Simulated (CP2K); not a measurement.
# InF (SMILES [F][In]) at HF/STO-3G

Aim: the energy change on altering one bond length of InF at HF/STO-3G, from 2 runs. 

The calculation is run with CP2K 2026.2.

4 further runs of the same task are left out: 1 that didn't finish, 3 set aside as unsound or not needed.

## Step 1: The system as given

InF: 2 atoms, total charge 0, spin state singlet. As SMILES, `[F][In]`. Geometry: relaxed at PBE0-D4/def2-TZVP.

Bond lengths: F1–In2 1.994 Å.

## Step 2: A single-point energy at HF/STO-3G

Contents of run.inp:

```
&global
   project_name run
   run_type ENERGY
   print_level MEDIUM
&end global

&force_eval
   method QUICKSTEP
   &dft
      basis_set_file_name ./sto_3g.basis
      potential_file_name POTENTIAL
      &qs
         method GAPW
         eps_default 1.0E-10
      &end qs
      &mgrid
         cutoff 280
         rel_cutoff 50
         ngrids 4
      &end mgrid
      &poisson
         periodic NONE
         poisson_solver MULTIPOLE
      &end poisson
      &scf
         scf_guess ATOMIC
         eps_scf 1.0E-07
         max_scf 100
         added_mos 5
         &diagonalization
            algorithm STANDARD
         &end diagonalization
         &mixing
            method DIRECT_P_MIXING
            alpha 0.4
         &end mixing
      &end scf
      &xc
         &xc_functional NONE
         &end xc_functional
         &hf
            fraction 1
            &screening
               eps_schwarz 1.0E-10
            &end screening
            &memory
               max_memory 1050
            &end memory
         &end hf
      &end xc
      &print
         &moments
            periodic F
            reference COM
            max_moment 1
         &end moments
         &mo ON
            energies T
            occupation_numbers T
            ndigits 6
            &each
               qs_scf 0
            &end each
            add_last NUMERIC
         &end mo
         &lowdin ON
         &end lowdin
         &hirshfeld OFF
         &end hirshfeld
         &mo_molden ON
            ndigits 8
         &end mo_molden
      &end print
   &end dft
   &subsys
      &cell
         abc 7 7 9
         periodic NONE
      &end cell
      &coord
         F      0.000000     0.000000     0.015910
         In     0.000000     0.000000     2.009580
      &end coord
      &topology
         &center_coordinates
         &end center_coordinates
      &end topology
      &kind F
         basis_set STO-3G
         potential ALL
         lebedev_grid 194
         radial_grid 100
      &end kind
      &kind In
         basis_set STO-3G
         potential ALL
         lebedev_grid 194
         radial_grid 100
         &potential
            10 19 20
            0.50000000 0
         &end potential
      &end kind
   &end subsys
&end force_eval
```

Run with:

```console
$ OMP_NUM_THREADS=1 cp2k.psmp run.inp > run.out
```

Output:

```text
CP2K| version string:                                       CP2K version 2026.2
 CP2K| Input file name                                                   run.inp

 GLOBAL| Basis set file name                                      ./sto_3g.basis
 GLOBAL| Potential file name                                           POTENTIAL
 GLOBAL| Coordinate file name                                      __STD_INPUT__
 GLOBAL| Method name                                                        CP2K
 GLOBAL| Project name                                                        run
 GLOBAL| Run type                                                         ENERGY
 GLOBAL| FFT library                                                       FFTW3
 GLOBAL| Diagonalization library                                       ScaLAPACK
 GLOBAL| Global print level                                               MEDIUM
 GLOBAL| Total number of message passing processes                             1
 GLOBAL| Number of threads for this process                                    1
 GLOBAL| CPU model name                          Intel(R) Xeon(R) Platinum 8488C

 CELL| Volume [angstrom^3]:                                           441.000000
 CELL| Vector a [angstrom]:       7.000     0.000     0.000   |a| =     7.000000
 CELL| Vector b [angstrom]:       0.000     7.000     0.000   |b| =     7.000000
 CELL| Vector c [angstrom]:       0.000     0.000     9.000   |c| =     9.000000
 CELL| Angle (b,c), alpha [degree]:                                    90.000000
 CELL| Angle (a,c), beta  [degree]:                                    90.000000
 CELL| Angle (a,b), gamma [degree]:                                    90.000000
 CELL| Numerically orthorhombic:                                             YES
 CELL| Periodicity                                                          NONE

 GENERATE|  Preliminary Number of Bonds generated:                             0
 GENERATE|  Achieved consistency in connectivity generation.

 PW_GRID| Information for grid number                                          1
 PW_GRID| Cutoff [a.u.]                                                     39.3
 PW_GRID| spherical cutoff:                                                   NO
 PW_GRID|   Bounds   1              0      49                Points:          50
 PW_GRID|   Bounds   2              0      49                Points:          50
 PW_GRID|   Bounds   3              0      49                Points:          50
 PW_GRID| Volume element (a.u.^3)  0.2381E-01     Volume (a.u.^3)      2976.0156
 PW_GRID| Grid span                                                    HALFSPACE

 *** WARNING in qs_environment.F:2210 :: More added MOs requested than     ***
 *** available. The full set of unoccupied MOs will be used. Use           ***
 *** 'ADDED_MOS -1' to always use all available MOs and to get rid of this ***
 *** warning.                                                              ***

 DFT| Spin restricted Kohn-Sham (RKS) calculation                            RKS
 DFT| Multiplicity                                                             1
 DFT| Number of spin states                                                    1
 DFT| Charge                                                                   0
 DFT| Self-interaction correction (SIC)                                       NO
 DFT| Cutoffs: density                                              1.000000E-10
 DFT|          gradient                                             1.000000E-10
 DFT|          tau                                                  1.000000E-10
 DFT|          cutoff_smoothing_range                               0.000000E+00
 DFT| XC density smoothing                                                  NONE
 DFT| XC derivatives                                                          PW

 FUNCTIONAL| NO EXCHANGE-CORRELATION FUNCTIONAL USED.

 QS| Method:                                                                GAPW
 QS| Density plane wave grid type                        NON-SPHERICAL FULLSPACE
 QS| Number of grid levels:                                                    4
 QS| Density cutoff [a.u.]:                                                140.0
 QS| Multi grid cutoff [a.u.]: 1) grid level                               140.0
 QS|                           2) grid level                                46.7
 QS|                           3) grid level                                15.6
 QS|                           4) grid level                                 5.2
 QS| Grid level progression factor:                                          3.0
 QS| Relative density cutoff [a.u.]:                                        25.0
 QS| Interaction thresholds: eps_pgf_orb:                                1.0E-05
 QS|                         eps_filter_matrix:                          0.0E+00
 QS|                         eps_core_charge:                            1.0E-12
 QS|                         eps_rho_gspace:                             1.0E-10
 QS|                         eps_rho_rspace:                             1.0E-10
 QS|                         eps_gvg_rspace:                             1.0E-05
 QS|                         eps_ppl:                                    1.0E-02
 QS|                         eps_ppnl:                                   1.0E-07
 QS| GAPW|      One center basis from orbital basis primitives
 QS| GAPW|                   eps_fit:                                    1.0E-04
 QS| GAPW|                   eps_iso:                                    1.0E-12
 QS| GAPW|                   eps_svd:                                    1.0E-08
 QS| GAPW|                   eps_cpc:                                    1.0E-10
[... 156 lines left out ...]
  Step     Update method      Time    Convergence         Total energy    Change
[... 1 line left out ...]
  Decoupling Energy:                                               0.0001059248
[... 2 lines left out ...]
  Decoupling Energy:                                               0.0005629736
[... 1 line left out ...]
  Decoupling Energy:                                               0.0007782060
[... 1 line left out ...]
  Decoupling Energy:                                               0.0007665583
[... 1 line left out ...]
  Decoupling Energy:                                               0.0006834613
[... 1 line left out ...]
  Decoupling Energy:                                               0.0006045736
[... 1 line left out ...]
  Decoupling Energy:                                               0.0005465272
[... 1 line left out ...]
  Decoupling Energy:                                               0.0004215135
[... 1 line left out ...]
  Decoupling Energy:                                               0.0004047957
[... 1 line left out ...]
  Decoupling Energy:                                               0.0004322287
[... 1 line left out ...]
  Decoupling Energy:                                               0.0004302565
[... 1 line left out ...]
  Decoupling Energy:                                               0.0004309793
[... 1 line left out ...]
  Decoupling Energy:                                               0.0004310121
[... 1 line left out ...]
  Decoupling Energy:                                               0.0004310117
[... 1 line left out ...]
  Decoupling Energy:                                               0.0004310109
[... 1 line left out ...]
  Decoupling Energy:                                               0.0004310121
[... 1 line left out ...]
  Decoupling Energy:                                               0.0004310119
[... 2 lines left out ...]
  *** SCF run converged in    17 steps ***

  Electronic density on regular grids:        -29.6769735442       28.3230264558
  Core density on regular grids:               58.0000000000        0.0000000000
  Hard and soft densities (Lebedev):          -58.0927700537      -29.7697286868
  Total Rho_soft + Rho1_hard - Rho1_soft      -58.0000149111
  Total charge density (r-space):              -0.0000149111
  Total Rho_soft + Rho0_soft (g-space):        -0.0000151896

  Overlap energy of the core charge distribution:               0.00000000059027
  Self energy of the core charge distribution:              -1459.18257978296128
  Core Hamiltonian energy:                                  -4876.52393671604023
  Hartree energy:                                             204.05576340630884
  Exchange-correlation energy:                                  0.00000000000000
  Hartree-Fock Exchange energy:                              -165.16936419666283

  GAPW| Exc from hard and soft atomic rho1:                     0.00000000000000
  GAPW| local Eh = 1 center integrals:                        515.94409356962115

  Total energy:                                             -5780.87602371914454

 MO| EIGENVALUES AND OCCUPATION NUMBERS
 MO|
 MO|  Index      Eigenvalue [a.u.]        Eigenvalue [eV]             Occupation
 MO|      1            -986.761221          -26851.138366               2.000000
 MO|      2            -145.901235           -3970.174497               2.000000
 MO|      3            -137.911410           -3752.760320               2.000000
[... 28 lines of this table left out ...]
 MO|     32               0.451340              12.281586               0.000000
 MO| Sum:                                                              58.000000
 MO| E(Fermi):           -0.160591 a.u.         -4.369916 eV
 MO| Band gap:            0.399461 a.u.         10.869894 eV

 !-----------------------------------------------------------------------------!
                     Mulliken Population Analysis

 #  Atom  Element  Kind  Atomic population                           Net charge
       1     F        1          9.382883                             -0.382883
       2     In       2         48.617117                              0.382883
 # Total charge                             58.000000                 -0.000000

 !-----------------------------------------------------------------------------!

 LOWDIN POPULATION ANALYSIS

 #  Atom  Element  Kind  Atomic population                           Net charge
       1     F        1          9.333731                             -0.333731
       2     In       2         48.666269                              0.333731
 # Total charge                             58.000000                  0.000000

 ELECTRIC/MAGNETIC MOMENTS
  Reference Point [Bohr]              6.61404147      6.61404147      9.85262840
  Charges
    Electronic=    -58.00000000    Core=    58.00000000    Total=    -0.00000000
  Dipoles are based on the traditional operator.
  Dipole moment [Debye]
    X= -0.3674517E-08 Y= -0.3674498E-08 Z=  0.8949090E+00  Total=      0.8949090

 ENERGY| Total FORCE_EVAL ( QS ) energy [hartree]          -5780.876023719144541

 MEMORY| Estimated peak process memory [MiB]                                 389

 -------------------------------------------------------------------------------
 ----                             MULTIGRID INFO                            ----
 -------------------------------------------------------------------------------
 count for grid        1:           6643          cutoff [a.u.]          140.00
 count for grid        2:            523          cutoff [a.u.]           46.67
 count for grid        3:             92          cutoff [a.u.]           15.56
 count for grid        4:              8          cutoff [a.u.]            5.19
 total gridlevel count  :           7266

 -------------------------------------------------------------------------------
 -                                                                             -
 -                                T I M I N G                                  -
 -                                                                             -
 -------------------------------------------------------------------------------
 SUBROUTINE                       CALLS  ASD         SELF TIME        TOTAL TIME
                                MAXIMUM       AVERAGE  MAXIMUM  AVERAGE  MAXIMUM
 CP2K                                 1  1.0    0.010    0.010    3.823    3.823
 qs_energies                          1  2.0    0.000    0.000    3.667    3.667
 scf_env_do_scf                       1  3.0    0.000    0.000    3.579    3.579
 scf_env_do_scf_inner_loop           17  4.0    0.001    0.001    3.579    3.579
 qs_ks_update_qs_env                 17  5.0    0.000    0.000    2.965    2.965
 rebuild_ks_matrix                   17  6.0    0.000    0.000    2.964    2.964
 qs_ks_build_kohn_sham_matrix        17  7.0    0.003    0.003    2.964    2.964
 hfx_ks_matrix                       17  8.0    0.001    0.001    1.294    1.294
 integrate_four_center               17  9.0    0.005    0.005    1.292    1.292
 fft_wrap_pw1pw2                    192  9.3    0.003    0.003    1.179    1.179
 fft_wrap_pw1pw2_140                 87 10.2    0.038    0.038    1.079    1.079
 fft3d_s                            193 11.3    0.678    0.678    0.697    0.697
 qs_rho_update_rho_low               18  5.0    0.000    0.000    0.650    0.650
 calculate_rho_elec                  18  6.0    0.023    0.023    0.645    0.645
 integrate_four_center_main          17 10.0    0.002    0.002    0.627    0.627
 -------------------------------------------------------------------------------

 -------------------------------------------------------------------------------
```

It took 4.8 s on 1 thread of Intel Xeon Platinum 8488C (Sapphire Rapids), shared host; peak memory 0.38 GiB.

(Part 1 of 2 ends here.)
